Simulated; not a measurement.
# LiSc: one candidate structure, part 2 of 2

Where does LiSc go from the start given, caesium chloride type (Pm-3m, No. 221)?

DFT PBE, scalar-relativistic, plane waves, PAW. Earlier steps stand in the parts before.

## Step 6: Reference for the rattle test (candidate A)

Contents of input.yaml:

```yaml
crystal:
  lattice:
    - [0.0, 0.0, 3.4862316765]
    - [6.9724633531, 0.0, 0.0]
    - [0.0, 6.9724633531, 0.0]
  atoms:
    - { symbol: Li, position: [1.0, 0.0, 0.5] }
    - { symbol: Li, position: [0.0, 0.0, 1.0] }
    - { symbol: Li, position: [0.0, 0.5, 0.5] }
    - { symbol: Li, position: [0.0, 0.5, 1.0] }
    - { symbol: Sc, position: [0.5, 0.25, 0.25] }
    - { symbol: Sc, position: [0.5, 0.25, 0.75] }
    - { symbol: Sc, position: [0.5, 0.75, 0.25] }
    - { symbol: Sc, position: [0.5, 0.75, 0.75] }
basis:
  ecutwfc: 420
kpoints:
  mp_grid: { grid: [8, 4, 4] }
hamiltonian:
  xc: pbe
scf:
  occupations: { method: gaussian, width: 0.1 }
output:
  forces: true
  stress: true
  eigenvalues: true
```

Launch:

```console
dft run input.yaml --threads 1 --pin off --max-ram 2560MiB --backend cpu --events-out ev --progress --plain --runs-dir out
```

Output, shortened:

```text
[...]
SCF converged after 6 iterations
Free energy (F): -9360.383033 eV
[...]
E sigma→0 (E₀):  -9360.361803 eV
Entropy (-TS):   -0.042459 eV (-5.307 meV/atom)
Fermi energy:    5.958636 eV
[...]
--- Forces (eV/Å), atoms counted from 1 ---
  atom   1  Li    -0.00000000    -0.00000000    -0.00000000
  atom   2  Li    -0.00000000    -0.00000000    -0.00000000
  atom   3  Li     0.00000000    -0.00000000    -0.00000000
[...]
  atom   5  Sc     0.00000000     0.00000000    -0.00000000
  atom   6  Sc     0.00000000     0.00000000     0.00000000
  atom   7  Sc     0.00000000     0.00000000    -0.00000000
  atom   8  Sc     0.00000000     0.00000000    -0.00000000
[...]
--- Stress (GPa, compression-positive) ---
       -0.122953      -0.000000      -0.000000
       -0.000000      -0.122953      -0.000000
       -0.000000       0.000000      -0.122951
  P = ⅓ Tr σ = -0.1230 GPa (-1.230 kbar)
--- Band table (eV; the first three rows and the last of 30) ---
[...]
```

Run time: 4.8 s. Hardware: 1 thread of Intel Xeon 6975P-C (Granite Rapids), shared host; peak memory 0.51 GiB.

The cell is 4 times the relaxed one, so that distortions of longer period can show.

## Step 7: Random kick, then relaxation (candidate A)


Contents of input.yaml:

```yaml
crystal:
  lattice:
    - [0.0558583972, -0.011633531, 3.5995797018]
    - [7.2797903325, -0.1322520251, 0.1117167943]
    - [-0.1322520251, 7.0873303526, -0.0232670621]
  atoms:
    - { symbol: Li, position: [0.9606670818, -0.0204054552, 0.491369367] }
    - { symbol: Li, position: [0.010815087, -0.0157009423, 1.0105958012] }
    - { symbol: Li, position: [0.0179303415, 0.4950195221, 0.5043091536] }
    - { symbol: Li, position: [-0.0003632884, 0.5017247043, 0.991128813] }
    - { symbol: Sc, position: [0.4654254199, 0.250960869, 0.2553749465] }
    - { symbol: Sc, position: [0.4831986488, 0.2589735965, 0.7533610814] }
    - { symbol: Sc, position: [0.5158696535, 0.7725341543, 0.2545052624] }
    - { symbol: Sc, position: [0.546457056, 0.7568935514, 0.7393555748] }
basis:
  ecutwfc: 420
kpoints:
  mp_grid: { grid: [8, 4, 4] }
hamiltonian:
  xc: pbe
scf:
  occupations: { method: gaussian, width: 0.1 }
output:
  forces: true
  stress: true
  eigenvalues: true
relax:
  adjacent_minimum: "off"
  f_tol: 0.015
  max_steps: 120
  cell: { stress_tol: 0.15 }
```

Launch:

```console
dft run input.yaml --threads 1 --pin off --max-ram 2560MiB --backend cpu --events-out ev --progress --plain --runs-dir out
```

Output:

```text
Warning: RAYON_NUM_THREADS=1 ignored (pool sized by the plan → 1); use --threads N
Engine: dft, x86_64-unknown-linux-gnu
Pseudopotentials: kind: paw
Pseudopotential: Li, paw, valence charge 3, recommended cutoff 420 eV (normal), Li.paw
Pseudopotential: Sc, paw, valence charge 11, recommended cutoff 420 eV (normal), Sc.paw
Functional definition: PBE
  parameter kappa = 0.804
  parameter beta = 0.06672455060314922
  exchange = pbe_x(kappa = kappa, mu = beta*pi^2/3)
  correlation = pbe_c(beta = beta)
Crystal: 8 atoms, lattice volume = 185.609 Å³
Basis set: ecut = 420 eV, 3611 PW (Γ), exchange–correlation on 50×100×96 points (8 copies of the dense FFT grid, shifted against one another)
Bands: 36, of which v1, the nominal top of the filled ones, is band 28 counted from 1 (27 counted from 0)
Symmetry: 1 space group operations
Space group: P1 (ITA 1), of the structure as read, at distance tolerance 5.7e-5 Å
k-points: 68 of 128 (time reversal used)
Non-local potential: Li, projectors of the file, l = 0: 3, l = 1: 2, l = 2: 1
Non-local potential: Sc, projectors of the file, l = 0: 3, l = 1: 2, l = 2: 3, l = 3: 1
PAW form: soft (Blöchl's): semilocal exchange-correlation on the pseudo side does not see the compensation charge
PAW one-centre angular grid: Li, 110 points (default); XC on 64 Gauss nodes
PAW one-centre angular grid: Sc, 590 points (default); XC on 64 Gauss nodes
Initial density: superposition of atomic densities (neutral atoms: chi_scale 0, normalization atom), corrected by the library's trained network
Initial wavefunctions: pseudopotential atomic-orbital guess
Functional: x = pbe(κ = 0.804, μ = 0.2195149727645171), c = pbe(β = 0.06672455060314922)
SCF iter   1: F=—  HF=-9359.910010 eV  |F-HF|=—  |Δ(HF+E_count)|=         —  Δρ=2.42e-3  dr2=1.90e-2  ethr=1.77e-3  ⟨swp⟩=7.8  Hψ=10991  notcnv=0
preconditioner: auto → Kerker (q_TF=auto, 2.234 Å⁻¹)  [metal: Δε(μ)=0.005 eV  Ē_g=1.952 eV  σ=0.100 eV  W_gap=0.03  n_scr=38 (ndim 8)  ℏωp=10.9 eV  f_vac=0.000  D(μ)=12.09/eV (n_scr^D=118)]
SCF iter   2: F=—  HF=-9359.912437 eV  |F-HF|=—  |Δ(HF+E_count)|=   2.43e-3  Δρ=1.37e-3  dr2=4.35e-3  ethr=3.39e-5  ⟨swp⟩=1.6  Hψ=3088  notcnv=0
SCF iter   3: F=—  HF=-9359.912930 eV  |F-HF|=—  |Δ(HF+E_count)|=   4.93e-4  Δρ=3.48e-4  dr2=2.41e-4  ethr=7.77e-6  ⟨swp⟩=2.0  Hψ=2879  notcnv=0
SCF iter   4: F=—  HF=-9359.912965 eV  |F-HF|=—  |Δ(HF+E_count)|=   3.48e-5  Δρ=9.91e-5  dr2=3.12e-5  ethr=4.30e-7  ⟨swp⟩=2.7  Hψ=4228  notcnv=0
SCF iter   5: F=—  HF=-9359.912958 eV  |F-HF|=—  |Δ(HF+E_count)|=   7.26e-6  Δρ=3.17e-5  dr2=3.30e-6  ethr=5.57e-8  ⟨swp⟩=2.0  Hψ=2883  notcnv=0
SCF iter   6: F=—  HF=-9359.912957 eV  |F-HF|=—  |Δ(HF+E_count)|=   4.06e-7  Δρ=8.96e-6  dr2=2.08e-7  ethr=5.90e-9  ⟨swp⟩=1.8  Hψ=2717  notcnv=0
SCF iter   7: F=-9359.912957 eV  HF=-9359.912957 eV  |F-HF|=1.39e-8  |Δ(HF+E_count)|=   1.95e-8  Δρ=2.59e-6  dr2=2.26e-8  ethr=1.79e-10  ⟨swp⟩=7.5  Hψ=8609  notcnv=0
SCF 1 converged in 7 iterations: F = -9359.912957 eV  dr2 = 2.26e-8
relax step   1: F+E_penalty+E_count = -9359.91295712 eV  Δ(F+E_penalty+E_count) = +0.000e0 eV  max|allowed force component| = 6.152e-1 eV/Å  Δτ_max = 0.0000 Å  P = -2.470 GPa  Ω = 185.609 Å³  (7 SCF iters, dr2 threshold 1.00e-7 eV, accepted)
Crystal: 8 atoms, lattice volume = 173.169 Å³
Basis set: ecut = 420 eV, 3381 PW (Γ), exchange–correlation on 50×100×96 points (8 copies of the dense FFT grid, shifted against one another)
Initial density: handed on by an earlier stage of this run
Initial wavefunctions: those handed on with the density
iter 1 solved again at ethr=7.26e-4 eV; its pass at ethr=3.10e-3 eV (dr2=4.07e-1 eV) is discarded
SCF iter   1: F=—  HF=-9360.388782 eV  |F-HF|=—  |Δ(HF+E_count)|=         —  Δρ=7.16e-3  dr2=4.07e-1  ethr=7.26e-4  ⟨swp⟩=1.0  Hψ=14578  notcnv=0
preconditioner: auto → Kerker (q_TF=auto, 2.260 Å⁻¹)  [metal: Δε(μ)=0.004 eV  Ē_g=2.057 eV  σ=0.100 eV  W_gap=0.02  n_scr=38 (ndim 8)  ℏωp=11.3 eV  f_vac=0.000  D(μ)=9.41/eV (n_scr^D=86)]
SCF iter   2: F=—  HF=-9360.353595 eV  |F-HF|=—  |Δ(HF+E_count)|=   3.52e-2  Δρ=3.37e-3  dr2=8.31e-2  ethr=7.26e-4  ⟨swp⟩=1.4  Hψ=2481  notcnv=0
SCF iter   3: F=—  HF=-9360.340990 eV  |F-HF|=—  |Δ(HF+E_count)|=   1.26e-2  Δρ=8.28e-4  dr2=3.40e-3  ethr=1.48e-4  ⟨swp⟩=2.0  Hψ=2860  notcnv=0
SCF iter   4: F=—  HF=-9360.340306 eV  |F-HF|=—  |Δ(HF+E_count)|=   6.84e-4  Δρ=1.97e-4  dr2=1.37e-4  ethr=6.08e-6  ⟨swp⟩=2.0  Hψ=2995  notcnv=0
SCF iter   5: F=—  HF=-9360.340291 eV  |F-HF|=—  |Δ(HF+E_count)|=   1.55e-5  Δρ=6.79e-5  dr2=1.29e-5  ethr=2.44e-7  ⟨swp⟩=2.1  Hψ=3032  notcnv=0
SCF iter   6: F=—  HF=-9360.340288 eV  |F-HF|=—  |Δ(HF+E_count)|=   2.15e-6  Δρ=1.60e-5  dr2=1.13e-6  ethr=2.31e-8  ⟨swp⟩=2.4  Hψ=3908  notcnv=0
SCF iter   7: F=-9360.340288 eV  HF=-9360.340288 eV  |F-HF|=1.50e-8  |Δ(HF+E_count)|=   1.09e-7  Δρ=3.55e-6  dr2=3.14e-8  ethr=1.43e-9  ⟨swp⟩=7.6  Hψ=9323  notcnv=0
SCF 2 converged in 7 iterations: F = -9360.340288 eV  dr2 = 3.14e-8
relax step   2: F+E_penalty+E_count = -9360.34028824 eV  Δ(F+E_penalty+E_count) = -4.273e-1 eV  max|allowed force component| = 1.660e-1 eV/Å  Δτ_max = 0.1969 Å  P = -0.813 GPa  Ω = 173.169 Å³  energy of the carried Pulay correction = +1.121e-3 eV  (7 SCF iters, dr2 threshold 8.00e-7 eV, accepted)
Crystal: 8 atoms, lattice volume = 169.168 Å³
Basis set: ecut = 420 eV, 3287 PW (Γ), exchange–correlation on 50×100×96 points (8 copies of the dense FFT grid, shifted against one another)
iter 1 solved again at ethr=3.62e-4 eV; its pass at ethr=3.10e-3 eV (dr2=2.03e-1 eV) is discarded
SCF iter   1: F=—  HF=-9360.401241 eV  |F-HF|=—  |Δ(HF+E_count)|=         —  Δρ=4.35e-3  dr2=2.03e-1  ethr=3.62e-4  ⟨swp⟩=1.1  Hψ=14205  notcnv=0
preconditioner: auto → Kerker (q_TF=auto, 2.269 Å⁻¹)  [metal: Δε(μ)=0.003 eV  Ē_g=2.063 eV  σ=0.100 eV  W_gap=0.02  n_scr=38 (ndim 8)  ℏωp=11.4 eV  f_vac=0.000  D(μ)=8.62/eV (n_scr^D=78)]
SCF iter   2: F=—  HF=-9360.388165 eV  |F-HF|=—  |Δ(HF+E_count)|=   1.31e-2  Δρ=1.72e-3  dr2=3.56e-2  ethr=3.62e-4  ⟨swp⟩=1.0  Hψ=2448  notcnv=0
SCF iter   3: F=—  HF=-9360.384259 eV  |F-HF|=—  |Δ(HF+E_count)|=   3.91e-3  Δρ=4.28e-4  dr2=1.49e-3  ethr=6.36e-5  ⟨swp⟩=1.6  Hψ=2601  notcnv=0
SCF iter   4: F=—  HF=-9360.384060 eV  |F-HF|=—  |Δ(HF+E_count)|=   1.99e-4  Δρ=8.80e-5  dr2=2.18e-5  ethr=2.67e-6  ⟨swp⟩=2.0  Hψ=2970  notcnv=0
SCF iter   5: F=—  HF=-9360.384099 eV  |F-HF|=—  |Δ(HF+E_count)|=   3.81e-5  Δρ=3.51e-5  dr2=3.65e-6  ethr=3.89e-8  ⟨swp⟩=2.3  Hψ=3346  notcnv=0
SCF iter   6: F=-9360.384098 eV  HF=-9360.384098 eV  |F-HF|=1.12e-7  |Δ(HF+E_count)|=   7.91e-7  Δρ=7.68e-6  dr2=1.75e-7  ethr=1.43e-9  ⟨swp⟩=8.5  Hψ=10047  notcnv=0
SCF 3 converged in 6 iterations: F = -9360.384098 eV  dr2 = 1.75e-7
relax step   3: F+E_penalty+E_count = -9360.38409771 eV  Δ(F+E_penalty+E_count) = -4.381e-2 eV  max|allowed force component| = 4.870e-3 eV/Å  Δτ_max = 0.0595 Å  P = -0.053 GPa  Ω = 169.168 Å³  energy of the carried Pulay correction = +1.510e-3 eV  (6 SCF iters, dr2 threshold 8.00e-7 eV, accepted)
Crystal: 8 atoms, lattice volume = 168.913 Å³
Basis set: ecut = 420 eV, 3279 PW (Γ), exchange–correlation on 50×100×96 points (8 copies of the dense FFT grid, shifted against one another)
iter 1 solved again at ethr=8.23e-7 eV; its pass at ethr=3.10e-3 eV (dr2=4.61e-4 eV) is discarded
SCF iter   1: F=—  HF=-9360.384707 eV  |F-HF|=—  |Δ(HF+E_count)|=         —  Δρ=2.46e-4  dr2=4.88e-4  ethr=8.23e-7  ⟨swp⟩=2.3  Hψ=11012  notcnv=0
preconditioner: auto → Kerker (q_TF=auto, 2.270 Å⁻¹)  [metal: Δε(μ)=0.038 eV  Ē_g=2.053 eV  σ=0.100 eV  W_gap=0.21  n_scr=38 (ndim 8)  ℏωp=11.4 eV  f_vac=0.000  D(μ)=8.46/eV (n_scr^D=78)]
SCF iter   2: F=—  HF=-9360.384678 eV  |F-HF|=—  |Δ(HF+E_count)|=   2.86e-5  Δρ=1.09e-4  dr2=7.74e-5  ethr=8.23e-7  ⟨swp⟩=1.0  Hψ=2449  notcnv=0
SCF iter   3: F=—  HF=-9360.384710 eV  |F-HF|=—  |Δ(HF+E_count)|=   3.16e-5  Δρ=3.42e-5  dr2=4.01e-6  ethr=1.38e-7  ⟨swp⟩=1.6  Hψ=2534  notcnv=0
SCF iter   4: F=—  HF=-9360.384709 eV  |F-HF|=—  |Δ(HF+E_count)|=   5.02e-7  Δρ=7.88e-6  dr2=1.43e-7  ethr=7.17e-9  ⟨swp⟩=2.0  Hψ=2930  notcnv=0
iter 5 did not close the SCF: its close was put off for the readings that it lacked (scf_convergence_deferred on its scf_iter line)
SCF iter   5: F=-9360.384709 eV  HF=-9360.384709 eV  |F-HF|=8.55e-9  |Δ(HF+E_count)|=   1.87e-8  Δρ=2.81e-6  dr2=1.54e-8  ethr=2.55e-10  ⟨swp⟩=2.8  Hψ=4506  notcnv=0
SCF iter   6: F=-9360.384709 eV  HF=-9360.384709 eV  |F-HF|=1.53e-10  |Δ(HF+E_count)|=   2.74e-9  Δρ=4.93e-7  dr2=4.55e-10  ethr=2.75e-11  ⟨swp⟩=2.6  Hψ=7919  notcnv=0
SCF 4 converged in 6 iterations: F = -9360.384709 eV  dr2 = 4.55e-10
relax step   4: F+E_penalty+E_count = -9360.38470908 eV  Δ(F+E_penalty+E_count) = -6.114e-4 eV  max|allowed force component| = 4.733e-4 eV/Å  Δτ_max = 0.0025 Å  P = +0.001 GPa  Ω = 168.913 Å³  energy of the carried Pulay correction = +1.536e-3 eV  (6 SCF iters, dr2 threshold 1.10e-7 eV, accepted)
Basis set: ecut = 420 eV, 3279 PW (Γ), exchange–correlation on 48×96×96 points (8 copies of the dense FFT grid, shifted against one another)
Initial wavefunctions: pseudopotential atomic-orbital guess (no wavefunctions were taken with the density)
iter 1 solved again at ethr=2.17e-7 eV; its pass at ethr=3.10e-3 eV (dr2=1.22e-4 eV) is discarded
SCF iter   1: F=—  HF=-9360.383406 eV  |F-HF|=—  |Δ(HF+E_count)|=         —  Δρ=1.05e-4  dr2=2.30e-6  ethr=2.17e-7  ⟨swp⟩=3.5  Hψ=15861  notcnv=0
preconditioner: auto → Kerker (q_TF=auto, 2.270 Å⁻¹)  [metal: Δε(μ)=0.039 eV  Ē_g=2.053 eV  σ=0.100 eV  W_gap=0.21  n_scr=38 (ndim 8)  ℏωp=11.4 eV  f_vac=0.000  D(μ)=8.46/eV (n_scr^D=78)]
SCF iter   2: F=—  HF=-9360.383249 eV  |F-HF|=—  |Δ(HF+E_count)|=   1.57e-4  Δρ=5.48e-5  dr2=6.59e-7  ethr=4.11e-9  ⟨swp⟩=2.0  Hψ=4081  notcnv=0
SCF iter   3: F=—  HF=-9360.383249 eV  |F-HF|=—  |Δ(HF+E_count)|=   8.94e-7  Δρ=4.30e-6  dr2=6.67e-9  ethr=1.18e-9  ⟨swp⟩=2.3  Hψ=4385  notcnv=0
iter 4 did not close the SCF: its close was put off for the readings that it lacked (scf_convergence_deferred on its scf_iter line)
SCF iter   4: F=-9360.383249 eV  HF=-9360.383249 eV  |F-HF|=2.73e-11  |Δ(HF+E_count)|=   4.09e-9  Δρ=6.03e-7  dr2=5.08e-10  ethr=1.19e-11  ⟨swp⟩=2.2  Hψ=3918  notcnv=0
iter 5 did not close the SCF: its close was put off for the readings that it lacked (scf_convergence_deferred on its scf_iter line)
SCF iter   5: F=-9360.383249 eV  HF=-9360.383249 eV  |F-HF|=2.00e-11  |Δ(HF+E_count)|=  1.64e-10  Δρ=9.49e-8  dr2=3.26e-11  ethr=1.00e-12  ⟨swp⟩=2.0  Hψ=3002  notcnv=0
SCF iter   6: F=-9360.383249 eV  HF=-9360.383249 eV  |F-HF|=0.00e0  |Δ(HF+E_count)|=  1.09e-11  Δρ=2.47e-8  dr2=1.50e-12  ethr=1.00e-12  ⟨swp⟩=2.5  Hψ=7036  notcnv=0
SCF 5 converged in 6 iterations: F = -9360.383249 eV  dr2 = 1.50e-12
relax step   5: F+E_penalty+E_count = -9360.38324946 eV  Δ(F+E_penalty+E_count) = +1.460e-3 eV  max|allowed force component| = 4.733e-4 eV/Å  Δτ_max = 0.0000 Å  P = -0.001 GPa  Ω = 168.913 Å³  stress off target by 8.76e-3 GPa  SCF on the basis re-selected at this cell (its energy is not comparable with the rows above)  (6 SCF iters)
basis re-selected at this cell: Δ(F+E_penalty+E_count) = +1.460e-3 eV, ΔP = -0.002 GPa vs the last step (what re-selecting the basis moved, of the pressure what is left beyond the Pulay correction that the steps carried, after the strain that the cell walked since its last selection, with what the two solves' SCF thresholds leave and, on support functions, any second-order correction that the steps lacked; it is no measure of the basis error at this ecutwfc). The dense FFT grid was sized anew with the basis: this SCF ran on 24×48×48 points, the steps before it on 25×50×48, so part of this shift can come from that change (see relax.cell in the input reference). This SCF's stress stands 8.76e-3 GPa from its target on what of the cell is left free (relax.cell.stress_tol is 1.50e-1 GPa) and its largest allowed force component is 4.73e-4 eV/Å (relax.f_tol is 1.50e-2 eV/Å): within both
SCF converged after 6 iterations
Free energy (F): -9360.383249 eV
Harris-Foulkes:  -9360.383249 eV  (|F-HF|=0.00e0)
Internal energy: -9360.340930 eV  (E = F + TS)
E sigma→0 (E₀):  -9360.362090 eV
Entropy (-TS):   -0.042319 eV (-5.290 meV/atom)
Fermi energy:    5.985914 eV
--- Per-component energies (eV) ---
  E_band       = -1133.307731
  E_kinetic    = 1123.496269
  E_local      = -4292.368739  (includes V_loc(G=0)·N_el)
  E_nonlocal   = 200.655565
  E_hartree    = 1456.971831
  E_xc         = -455.338864
  E_vxc        = -565.312949  (∫ρ·V_xc dr)
  E_paw        = -3905.600210  (= ΣΔE_a)
  E_vpaw       = -513.721667  (= ΣTr[D̂ρ^β])
  E_aug_tail   = 0.000102  (compensation charges beyond the density's cutoff)
  E_ewald      = -3488.156885
  E_smearing   = -0.042319  (= −TS)
  E_closure    = 0.000000  (closes the sum)
  Σ components = -9360.383249   (vs F -9360.383249, Δ=0.00e0)
--- Forces (eV/Å), atoms counted from 1 ---
  atom   1  Li     0.00016915     0.00007577    -0.00047331
  atom   2  Li     0.00035698     0.00007002     0.00028398
  atom   3  Li     0.00026559     0.00016063    -0.00011406
  atom   4  Li     0.00026417     0.00031617    -0.00033780
  atom   5  Sc    -0.00002231    -0.00013010     0.00023954
  atom   6  Sc    -0.00022743    -0.00039330     0.00024318
  atom   7  Sc    -0.00034633    -0.00008818     0.00030506
  atom   8  Sc    -0.00045982    -0.00001100    -0.00014659
  max |Σ_I F_I| component: 7.53e-9 eV/Å
--- Stress (GPa, compression-positive) ---
       -0.008679       0.000855      -0.000443
        0.000855       0.005810       0.000299
       -0.000443       0.000299      -0.001420
  P = ⅓ Tr σ = -0.0014 GPa (-0.014 kbar)
--- Band table (eV; the first three rows and the last of 68) ---
  k-point 0: bands = ["-44.0184", "-44.0097", "-44.0096", "-44.0013", "-39.1979", "-39.1968", "-39.1968", "-39.1952", "-22.6773", "-22.6770", "-22.6657", "-22.6654", "-22.5688", "-22.5687", "-22.5687", "-22.5594", "-22.5593", "-22.5593", "-22.5592", "-22.5503", "1.4332", "3.3946", "3.3969", "4.9011", "4.9033", "5.1017", "5.9658", "5.9836", "5.9837", "6.4033", "6.4036", "6.4350", "6.4364", "7.3680", "7.3695", "7.3701"]
  k-point 1: bands = ["-44.0171", "-44.0109", "-44.0085", "-44.0025", "-39.1978", "-39.1970", "-39.1966", "-39.1955", "-22.6753", "-22.6671", "-22.6615", "-22.6503", "-22.5847", "-22.5750", "-22.5674", "-22.5674", "-22.5607", "-22.5607", "-22.5580", "-22.5516", "1.6206", "2.8909", "3.6219", "4.9166", "5.0512", "5.1915", "5.3529", "5.9775", "6.0444", "6.3638", "6.5220", "6.5662", "6.7434", "7.2450", "7.4219", "7.4924"]
  k-point 2: bands = ["-44.0140", "-44.0140", "-44.0055", "-44.0055", "-39.1974", "-39.1974", "-39.1961", "-39.1960", "-22.6712", "-22.6711", "-22.6232", "-22.6232", "-22.6128", "-22.6127", "-22.5641", "-22.5641", "-22.5640", "-22.5640", "-22.5548", "-22.5548", "2.1477", "2.1477", "4.2645", "4.2646", "4.9682", "4.9682", "5.8375", "5.8375", "6.1982", "6.1982", "6.7107", "6.7108", "6.9218", "6.9218", "7.5523", "7.5523"]
  k-point 67: bands = ["-44.0013", "-44.0013", "-44.0013", "-44.0013", "-39.1953", "-39.1953", "-39.1952", "-39.1952", "-22.6653", "-22.6653", "-22.6653", "-22.6653", "-22.6083", "-22.6083", "-22.6083", "-22.6083", "-22.6063", "-22.6063", "-22.6063", "-22.6063", "4.9541", "4.9541", "4.9542", "4.9543", "5.0408", "5.0408", "5.0409", "5.0409", "6.1937", "6.1937", "6.1939", "6.1939", "7.1962", "7.1963", "7.1964", "7.1965"]
--- Relaxed structure (4 steps of the walk, 4 accepted, 1 SCFs on fresh bases) ---
  F+E_penalty+E_count = -9360.38324946 eV   max|allowed force component| = 4.733e-4 eV/Å   (the final SCF, on the basis selected at the relaxed cell)
  cell:  # Å, volume = 168.9135 Å³
    - [2.8509061770529143e-5, -1.4364423465779153e-5, 3.4823136907305265]
    - [6.966189435148485, -6.02762863235938e-5, 3.374958656994498e-5]
    - [-0.00011485859381539672, 6.963075675058058, -3.256273262658774e-5]
  atoms:
    - { symbol: Li, position: [1.0000354262731481, 6.729311185960197e-6, 0.4999990739095505] }
    - { symbol: Li, position: [-3.1879672582605445e-5, -1.9822056240614624e-5, 1.000001019065926] }
    - { symbol: Li, position: [6.001927352851031e-6, 0.4999845039679342, 0.499997447304557] }
    - { symbol: Li, position: [2.2528437701680847e-5, 0.5000021912029392, 0.9999868833513268] }
    - { symbol: Sc, position: [0.49999369218372774, 0.24999632352142598, 0.24999669861879692] }
    - { symbol: Sc, position: [0.49997307166679167, 0.2500034493863181, 0.7500223545843386] }
    - { symbol: Sc, position: [0.4999664743147725, 0.7500084251459854, 0.2500066194156626] }
    - { symbol: Sc, position: [0.500034684969088, 0.7500181996204517, 0.7499899036498409] }
```

It took 98 s on 1 thread of Intel Xeon 6975P-C (Granite Rapids), shared host; peak memory 0.67 GiB.

Relaxation path:

| step | energy from step 1 (eV/cell) | largest force component (eV/Å) | pressure (GPa) | volume (Å³) |
| --- | --- | --- | --- | --- |
| 1 | 0.0000 | 0.6152 | -2.47 | 185.61 |
| 2 | -0.4273 | 0.1660 | -0.81 | 173.17 |
| 3 | -0.4711 | 0.0049 | -0.05 | 169.17 |
| 4 | -0.4718 | 0.0005 | 0.00 | 168.91 |
| 5 | -0.4703 | 0.0005 | 0.00 | 168.91 |

Step 1 is the start. Step 5 repeats the geometry before it on a plane-wave basis chosen anew for that cell, so its energy need not be comparable with the rows above.

|  | before | after | change |
| --- | --- | --- | --- |
| a (Å) | 3.600 | 3.482 | -3.3 % |
| b (Å) | 7.282 | 6.966 | -4.3 % |
| c (Å) | 7.089 | 6.963 | -1.8 % |
| α (°) | 92.11 | 90.00 | -2.3 % |
| β (°) | 90.39 | 90.00 | -0.4 % |
| γ (°) | 88.23 | 90.00 | +2.0 % |
| volume (Å³/atom) | 23.20 | 21.11 | -9.0 % |
| shortest distance (Å) | 2.754 | 3.015 | +9.5 % |
| space group (0.01 Å) | P1 | Pm-3m | changed |

Change from the reference: -0.0 meV/atom, -0.3 % in volume, space group Pm-3m at a tolerance of 0.1 Å. The structure came back, so it is at least locally stable in this cell.

## Step 8: Ranking

What follows sums up all 2 parts.

Formation energies count from the elements, computed with the same settings in runs not shown here.

Rows marked E are candidates relaxed earlier by the same steps.

| candidate | start | space group at the end | atoms | volume (Å³/atom) | energy above the lowest (meV/atom) | gap on the mesh (eV) | formation energy (eV/atom) |
| --- | --- | --- | --- | --- | --- | --- | --- |
| E1 | CuAu (L1_0) type (P4/mmm, No. 123) | Pm-3m | 2 | 21.18 | 0.0 | 0.00 | +0.207 |
| A | caesium chloride type (Pm-3m, No. 221) | Pm-3m | 2 | 21.19 | 0.2 | 0.00 | +0.207 |
| E2 | cinnabar type (P3_221, No. 154) | Pm-3m | 2 | 21.17 | 0.2 | 0.00 | +0.207 |

**Reading.** E1 and A end within 0.2 meV/atom of each other in the same space group, most likely the same structure. Other structures, not tried here, may lie lower. The lowest formation energy here, +0.21 eV/atom, is positive, so the elements lie lower than the structures tried; another structure of the compound can lie lower.
